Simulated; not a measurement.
# A two-dimensional sheet of AlPCl₂ of the chair type: a line through an energy map, part 2 of 2

Aim: follow the energy of a two-dimensional sheet of AlPCl₂ of the chair type (4 atoms in the cell) along one coordinate, lattice constant a of the sheet (both vectors scaled alike), with the other held at thickness: height of Cl3 above Cl4, all heights scaled alike = 4.937 Å.

DFT PBE+D3(BJ), scalar-relativistic, plane waves, PAW.

## Step 8: The run at (4.035 Å, 4.937 Å)

input.yaml

```yaml
crystal:
  lattice:
    - [4.035, 0.0, 0.0]
    - [-2.0175, 3.4944125043, 0.0]
    - [0.0, 0.0, 33.96]
  atoms:
    - { symbol: Al, position: [0.3333333333, 0.6666666667, 0.4832838417] }
    - { symbol: P, position: [0.6666666667, 0.3333333333, 0.4606814203] }
    - { symbol: Cl, position: [0.3333333333, 0.6666666667, 0.5450521022] }
    - { symbol: Cl, position: [0.6666666667, 0.3333333333, 0.3996751882] }
  periodic: [true, true, false]
basis:
  ecutwfc: 420
kpoints:
  mp_grid: { grid: [9, 9, 1] }
hamiltonian:
  xc: pbe
  dispersion: d3bj
scf:
  occupations: { method: gaussian, width: 0.02 }
output:
  forces: true
  stress: true
  eigenvalues: true
```

Launch:

```bash
dft run input.yaml --threads 1 --pin off --max-ram 3072MiB --backend cpu --events-out ev --progress --plain --runs-dir out
```

The log of the run:

```text
Warning: RAYON_NUM_THREADS=1 ignored (pool sized by the plan → 1); use --threads N
Engine: dft, aarch64-unknown-linux-gnu
Pseudopotentials: kind: paw
Pseudopotential: Al, paw, valence charge 3, recommended cutoff 420 eV (normal), Al.paw
Pseudopotential: P, paw, valence charge 5, recommended cutoff 420 eV (normal), P.paw
Pseudopotential: Cl, paw, valence charge 7, recommended cutoff 420 eV (normal), Cl.paw
Functional definition: PBE
  parameter kappa = 0.804
  parameter beta = 0.06672455060314922
  exchange = pbe_x(kappa = kappa, mu = beta*pi^2/3)
  correlation = pbe_c(beta = beta)
Crystal: 4 atoms, lattice volume = 478.834 Å³
Basis set: ecut = 420 eV, 9377 PW (Γ), exchange–correlation on 54×54×480 points (8 copies of the dense FFT grid, shifted against one another)
Bands: 15, of which v1, the nominal top of the filled ones, is band 11 counted from 1 (10 counted from 0)
Symmetry: 6 space group operations
Space group: P3m1 (ITA 156), of the structure as read, at distance tolerance 7.8e-5 Å
k-points: 12 of 81 (time reversal used)
Non-local potential: Al, projectors of the file, l = 0: 2, l = 1: 2, l = 2: 1
Non-local potential: P, projectors of the file, l = 0: 2, l = 1: 2, l = 2: 2
Non-local potential: Cl, projectors of the file, l = 0: 2, l = 1: 2, l = 2: 2
PAW form: soft (Blöchl's): semilocal exchange-correlation on the pseudo side does not see the compensation charge
PAW one-centre angular grid: Al, 110 points (default); XC on 64 Gauss nodes
PAW one-centre angular grid: P, 110 points (default); XC on 64 Gauss nodes
PAW one-centre angular grid: Cl, 110 points (default); XC on 64 Gauss nodes
Initial density: superposition of atomic densities (neutral atoms: chi_scale 0, normalization atom), corrected by the library's trained network
Initial wavefunctions: pseudopotential atomic-orbital guess
Functional: x = pbe(κ = 0.804, μ = 0.2195149727645171), c = pbe(β = 0.06672455060314922)
SCF iter   1: F=—  HF=-3456.116373 eV  |F-HF|=—  |Δ(HF+E_count)|=         —  Δρ=7.66e-4  dr2=3.10e-3  ethr=1.77e-3  ⟨swp⟩=13.1  Hψ=1838  notcnv=0
preconditioner: auto → none  [insulator: Δε(μ)=1.916 eV  Ē_g=10.041 eV  σ=0.020 eV  W_gap=1.00  n_scr=16 (ndim 8)  ℏωp=8.0 eV  f_vac=0.750  D(μ)=0.00/eV (n_scr^D=0)  ε∞_Penn≈1.6]
SCF iter   2: F=—  HF=-3456.117865 eV  |F-HF|=—  |Δ(HF+E_count)|=   1.49e-3  Δρ=4.29e-4  dr2=2.65e-3  ethr=1.41e-5  ⟨swp⟩=4.8  Hψ=620  notcnv=0
SCF iter   3: F=—  HF=-3456.117848 eV  |F-HF|=—  |Δ(HF+E_count)|=   1.70e-5  Δρ=3.16e-4  dr2=1.46e-3  ethr=1.21e-5  ⟨swp⟩=3.2  Hψ=332  notcnv=0
SCF iter   4: F=—  HF=-3456.117911 eV  |F-HF|=—  |Δ(HF+E_count)|=   6.29e-5  Δρ=1.49e-4  dr2=2.55e-4  ethr=6.65e-6  ⟨swp⟩=2.8  Hψ=247  notcnv=0
SCF iter   5: F=—  HF=-3456.117969 eV  |F-HF|=—  |Δ(HF+E_count)|=   5.77e-5  Δρ=6.41e-5  dr2=3.12e-5  ethr=1.16e-6  ⟨swp⟩=2.9  Hψ=347  notcnv=0
SCF iter   6: F=—  HF=-3456.117909 eV  |F-HF|=—  |Δ(HF+E_count)|=   5.94e-5  Δρ=1.89e-5  dr2=1.31e-6  ethr=1.42e-7  ⟨swp⟩=2.9  Hψ=359  notcnv=0
SCF iter   7: F=—  HF=-3456.117914 eV  |F-HF|=—  |Δ(HF+E_count)|=   4.49e-6  Δρ=4.46e-6  dr2=1.79e-7  ethr=5.94e-9  ⟨swp⟩=2.7  Hψ=386  notcnv=0
SCF iter   8: F=-3456.117914 eV  HF=-3456.117914 eV  |F-HF|=2.31e-8  |Δ(HF+E_count)|=   1.59e-9  Δρ=1.38e-6  dr2=9.74e-9  ethr=4.55e-10  ⟨swp⟩=10.4  Hψ=1094  notcnv=0
SCF 1 converged in 8 iterations: F = -3456.117914 eV  dr2 = 9.74e-9
SCF converged after 8 iterations
Free energy (F): -3456.117914 eV
Harris-Foulkes:  -3456.117914 eV  (|F-HF|=2.31e-8)
Internal energy: -3456.117914 eV  (E = F + TS)
E sigma→0 (E₀):  -3456.117914 eV
Fermi energy:    -5.616983 eV
--- Per-component energies (eV) ---
  E_band       = -265.454746
  E_kinetic    = 413.494170
  E_local      = -19733.138154  (includes V_loc(G=0)·N_el)
  E_nonlocal   = 100.808700
  E_hartree    = 9644.799670
  E_xc         = -313.907867
  E_vxc        = -331.519769  (∫ρ·V_xc dr)
  E_paw        = -2355.056735  (= ΣΔE_a)
  E_vpaw       = -4.701058  (= ΣTr[D̂ρ^β])
  E_aug_tail   = 0.000182  (compensation charges beyond the density's cutoff)
  E_ewald      = 8787.511140
  E_disp       = -0.629021  (pairwise vdW)
  E_smearing   = -0.000000  (= −TS)
  E_closure    = 0.000000  (closes the sum)
  Σ components = -3456.117914   (vs F -3456.117914, Δ=0.00e0)
--- Forces (eV/Å), atoms counted from 1 ---
  atom   1  Al     0.00000000     0.00000000    -0.25139224
  atom   2  P      0.00000000     0.00000000     0.25937100
  atom   3  Cl     0.00000000     0.00000000     0.00574465
  atom   4  Cl    -0.00000000     0.00000000    -0.01377305
  max |Σ_I F_I| component: 4.96e-5 eV/Å
--- 2D stress c σ (N/m, compression-positive) ---
       -1.736975       0.000000       0.000000
        0.000000      -1.736975       0.000000
        0.000000       0.000000       0.000000
  P = ½ c Tr σ = -1.7370 N/m
--- Band table (eV; the first three rows and the last of 12) ---
  k-point 0: bands = ["-22.2155", "-20.6413", "-16.7010", "-11.7722", "-9.6724", "-9.2280", "-9.2280", "-7.8462", "-7.8462", "-6.5758", "-6.5758", "-4.6583", "-3.5483", "-1.7377", "-1.7377"]
  k-point 1: bands = ["-22.1981", "-20.6236", "-16.6306", "-11.7507", "-9.7091", "-9.4660", "-9.2795", "-8.0085", "-7.8915", "-7.0358", "-6.6578", "-4.3337", "-3.2062", "-1.8471", "-1.3890"]
  k-point 2: bands = ["-22.1533", "-20.5782", "-16.4357", "-11.7087", "-10.1532", "-9.7097", "-9.4070", "-8.3580", "-8.0014", "-7.7099", "-6.8313", "-3.9721", "-3.0861", "-1.1959", "-0.5636"]
  k-point 11: bands = ["-22.0434", "-20.4662", "-15.8285", "-11.7103", "-10.9684", "-10.5525", "-9.8339", "-8.9046", "-8.3955", "-8.3501", "-7.8246", "-3.1987", "-0.9888", "-0.9599", "-0.5191"]
```

It took 9.6 s on 1 thread of Arm Neoverse V1, shared host; peak memory 0.48 GiB.

This gives gap on the mesh 1.92 eV; ionisation potential 7.16 eV (top face), 6.00 eV (bottom face); electron affinity 5.24 eV (top face), 4.08 eV (bottom face).

## Step 9: Point (4.087 Å, 4.937 Å)

Edit input.yaml of step 8 so:

```diff
@@ -2,4 +2,4 @@
   lattice:
-    - [4.035, 0.0, 0.0]
-    - [-2.0175, 3.4944125043, 0.0]
+    - [4.087, 0.0, 0.0]
+    - [-2.0435, 3.5394458253, 0.0]
     - [0.0, 0.0, 33.96]
```

Launch:

```bash
dft run input.yaml --threads 1 --pin off --max-ram 3072MiB --backend cpu --events-out ev --progress --plain --runs-dir out
```

The log of the run:

```text
Warning: RAYON_NUM_THREADS=1 ignored (pool sized by the plan → 1); use --threads N
Engine: dft, aarch64-unknown-linux-gnu
Pseudopotentials: kind: paw
Pseudopotential: Al, paw, valence charge 3, recommended cutoff 420 eV (normal), Al.paw
Pseudopotential: P, paw, valence charge 5, recommended cutoff 420 eV (normal), P.paw
Pseudopotential: Cl, paw, valence charge 7, recommended cutoff 420 eV (normal), Cl.paw
Functional definition: PBE
  parameter kappa = 0.804
  parameter beta = 0.06672455060314922
  exchange = pbe_x(kappa = kappa, mu = beta*pi^2/3)
  correlation = pbe_c(beta = beta)
Crystal: 4 atoms, lattice volume = 491.256 Å³
Basis set: ecut = 420 eV, 9533 PW (Γ), exchange–correlation on 60×60×480 points (8 copies of the dense FFT grid, shifted against one another)
Bands: 15, of which v1, the nominal top of the filled ones, is band 11 counted from 1 (10 counted from 0)
Symmetry: 6 space group operations
Space group: P3m1 (ITA 156), of the structure as read, at distance tolerance 7.9e-5 Å
k-points: 12 of 81 (time reversal used)
Non-local potential: Al, projectors of the file, l = 0: 2, l = 1: 2, l = 2: 1
Non-local potential: P, projectors of the file, l = 0: 2, l = 1: 2, l = 2: 2
Non-local potential: Cl, projectors of the file, l = 0: 2, l = 1: 2, l = 2: 2
PAW form: soft (Blöchl's): semilocal exchange-correlation on the pseudo side does not see the compensation charge
PAW one-centre angular grid: Al, 110 points (default); XC on 64 Gauss nodes
PAW one-centre angular grid: P, 110 points (default); XC on 64 Gauss nodes
PAW one-centre angular grid: Cl, 110 points (default); XC on 64 Gauss nodes
Initial density: superposition of atomic densities (neutral atoms: chi_scale 0, normalization atom), corrected by the library's trained network
Initial wavefunctions: pseudopotential atomic-orbital guess
Functional: x = pbe(κ = 0.804, μ = 0.2195149727645171), c = pbe(β = 0.06672455060314922)
SCF iter   1: F=—  HF=-3456.069114 eV  |F-HF|=—  |Δ(HF+E_count)|=         —  Δρ=7.46e-4  dr2=2.83e-3  ethr=1.77e-3  ⟨swp⟩=12.9  Hψ=1834  notcnv=0
preconditioner: auto → none  [insulator: Δε(μ)=1.890 eV  Ē_g=9.978 eV  σ=0.020 eV  W_gap=1.00  n_scr=16 (ndim 8)  ℏωp=7.9 eV  f_vac=0.751  D(μ)=0.00/eV (n_scr^D=0)  ε∞_Penn≈1.6]
SCF iter   2: F=—  HF=-3456.070058 eV  |F-HF|=—  |Δ(HF+E_count)|=   9.43e-4  Δρ=3.73e-4  dr2=1.93e-3  ethr=1.29e-5  ⟨swp⟩=4.8  Hψ=618  notcnv=0
SCF iter   3: F=—  HF=-3456.070466 eV  |F-HF|=—  |Δ(HF+E_count)|=   4.08e-4  Δρ=3.39e-4  dr2=2.44e-3  ethr=8.79e-6  ⟨swp⟩=3.1  Hψ=333  notcnv=0
SCF iter   4: F=—  HF=-3456.070312 eV  |F-HF|=—  |Δ(HF+E_count)|=   1.54e-4  Δρ=7.76e-5  dr2=3.34e-5  ethr=8.79e-6  ⟨swp⟩=2.9  Hψ=264  notcnv=0
SCF iter   5: F=—  HF=-3456.070348 eV  |F-HF|=—  |Δ(HF+E_count)|=   3.58e-5  Δρ=3.37e-5  dr2=7.80e-6  ethr=1.52e-7  ⟨swp⟩=3.5  Hψ=424  notcnv=0
SCF iter   6: F=—  HF=-3456.070357 eV  |F-HF|=—  |Δ(HF+E_count)|=   9.44e-6  Δρ=1.42e-5  dr2=7.65e-7  ethr=3.54e-8  ⟨swp⟩=2.1  Hψ=268  notcnv=0
SCF iter   7: F=—  HF=-3456.070358 eV  |F-HF|=—  |Δ(HF+E_count)|=   1.28e-6  Δρ=3.24e-6  dr2=1.00e-7  ethr=4.55e-10  ⟨swp⟩=8.2  Hψ=1310  notcnv=0
SCF iter   8: F=-3456.070358 eV  HF=-3456.070358 eV  |F-HF|=4.78e-8  |Δ(HF+E_count)|=   7.29e-9  Δρ=1.13e-6  dr2=6.60e-9  ethr=4.55e-10  ⟨swp⟩=5.2  Hψ=700  notcnv=0
SCF 1 converged in 8 iterations: F = -3456.070358 eV  dr2 = 6.60e-9
SCF converged after 8 iterations
Free energy (F): -3456.070358 eV
Harris-Foulkes:  -3456.070358 eV  (|F-HF|=4.78e-8)
Internal energy: -3456.070358 eV  (E = F + TS)
E sigma→0 (E₀):  -3456.070358 eV
Fermi energy:    -5.634515 eV
--- Per-component energies (eV) ---
  E_band       = -265.099003
  E_kinetic    = 412.747377
  E_local      = -19265.117690  (includes V_loc(G=0)·N_el)
  E_nonlocal   = 100.638236
  E_hartree    = 9411.181983
  E_xc         = -313.578478
  E_vxc        = -331.087745  (∫ρ·V_xc dr)
  E_paw        = -2354.983729  (= ΣΔE_a)
  E_vpaw       = -4.641559  (= ΣTr[D̂ρ^β])
  E_aug_tail   = 0.000183  (compensation charges beyond the density's cutoff)
  E_ewald      = 8553.650438
  E_disp       = -0.608679  (pairwise vdW)
  E_smearing   = -0.000000  (= −TS)
  E_closure    = -0.000000  (closes the sum)
  Σ components = -3456.070358   (vs F -3456.070358, Δ=0.00e0)
--- Forces (eV/Å), atoms counted from 1 ---
  atom   1  Al    -0.00000000     0.00000000    -0.34823161
  atom   2  P      0.00000000     0.00000000     0.35904924
  atom   3  Cl     0.00000000     0.00000000     0.00928614
  atom   4  Cl     0.00000000     0.00000000    -0.02012712
  max |Σ_I F_I| component: 2.34e-5 eV/Å
--- 2D stress c σ (N/m, compression-positive) ---
       -2.409724       0.000000       0.000000
        0.000000      -2.409724       0.000000
        0.000000       0.000000       0.000000
  P = ½ c Tr σ = -2.4097 N/m
--- Band table (eV; the first three rows and the last of 12) ---
  k-point 0: bands = ["-22.1863", "-20.6468", "-16.5960", "-11.7257", "-9.6837", "-9.2528", "-9.2528", "-7.9049", "-7.9049", "-6.5816", "-6.5816", "-4.6876", "-3.6571", "-1.7931", "-1.7931"]
  k-point 1: bands = ["-22.1708", "-20.6311", "-16.5297", "-11.7063", "-9.7244", "-9.4725", "-9.3008", "-8.0508", "-7.9462", "-7.0382", "-6.6603", "-4.3228", "-3.3559", "-1.9028", "-1.4579"]
  k-point 2: bands = ["-22.1311", "-20.5909", "-16.3470", "-11.6684", "-10.1364", "-9.7140", "-9.4199", "-8.3669", "-8.0470", "-7.6975", "-6.8282", "-3.9446", "-3.1746", "-1.3427", "-0.5970"]
  k-point 11: bands = ["-22.0339", "-20.4920", "-15.7867", "-11.6567", "-10.9320", "-10.4813", "-9.8312", "-8.8783", "-8.3989", "-8.3220", "-7.7830", "-3.1739", "-1.0614", "-0.9745", "-0.6227"]
```

Run time: 11 s. Hardware: 1 thread of Arm Neoverse V1, shared host; peak memory 0.51 GiB.

This gives gap on the mesh 1.89 eV; ionisation potential 7.14 eV (top face), 6.02 eV (bottom face); electron affinity 5.25 eV (top face), 4.13 eV (bottom face).

## Step 10: What came out

This closing draws on all 2 parts.

| lattice constant a of the sheet (both vectors scaled alike) (Å) | step | energy (meV/atom) | slope (meV/atom per Å) | band gap on the k-mesh (eV) |
| --- | --- | --- | --- | --- |
| 3.773 | 3 | 28 | −384 | 1.71 |
| 3.825 | 4 | 12 | −241 | 1.78 |
| 3.877 | 5 | 2.9 | −114 | 1.84 |
| 3.930 | 6 | 0 | 1 | 1.89 |
| 3.982 | – | 2.7 | 100 | 1.91 |
| 4.035 | 8 | 10 | 189 | 1.92 |
| 4.087 | 9 | 22 | 266 | 1.89 |

Energies count from the lowest point of the line. Rows without a step come from runs not printed here or follow by symmetry. Slopes come from the forces (and the stress, where the cell changes), not from differences of energies.

```
                                                                                                         run        outcome
step 7, run with ecutwfc 700 eV, occupations.method tetrahedron_uncorrected, width left out (against step 6)  -0.3 meV/atom
```

What this shows: Along the line the energy is lowest at 3.930 Å. A fit to energies and slopes at the lowest point and its two neighbours puts the minimum at 3.9298 Å, with a curvature of about 2000 meV/atom per Å². The highest point computed, at 3.773 Å, lies 28 meV/atom above the lowest. This is one cut through a surface in two coordinates; it holds the lowest point sampled, which need not be a minimum.

These are semilocal Kohn-Sham gaps, which aren't the measured quantity. Such gaps usually fall short of the measured ones.
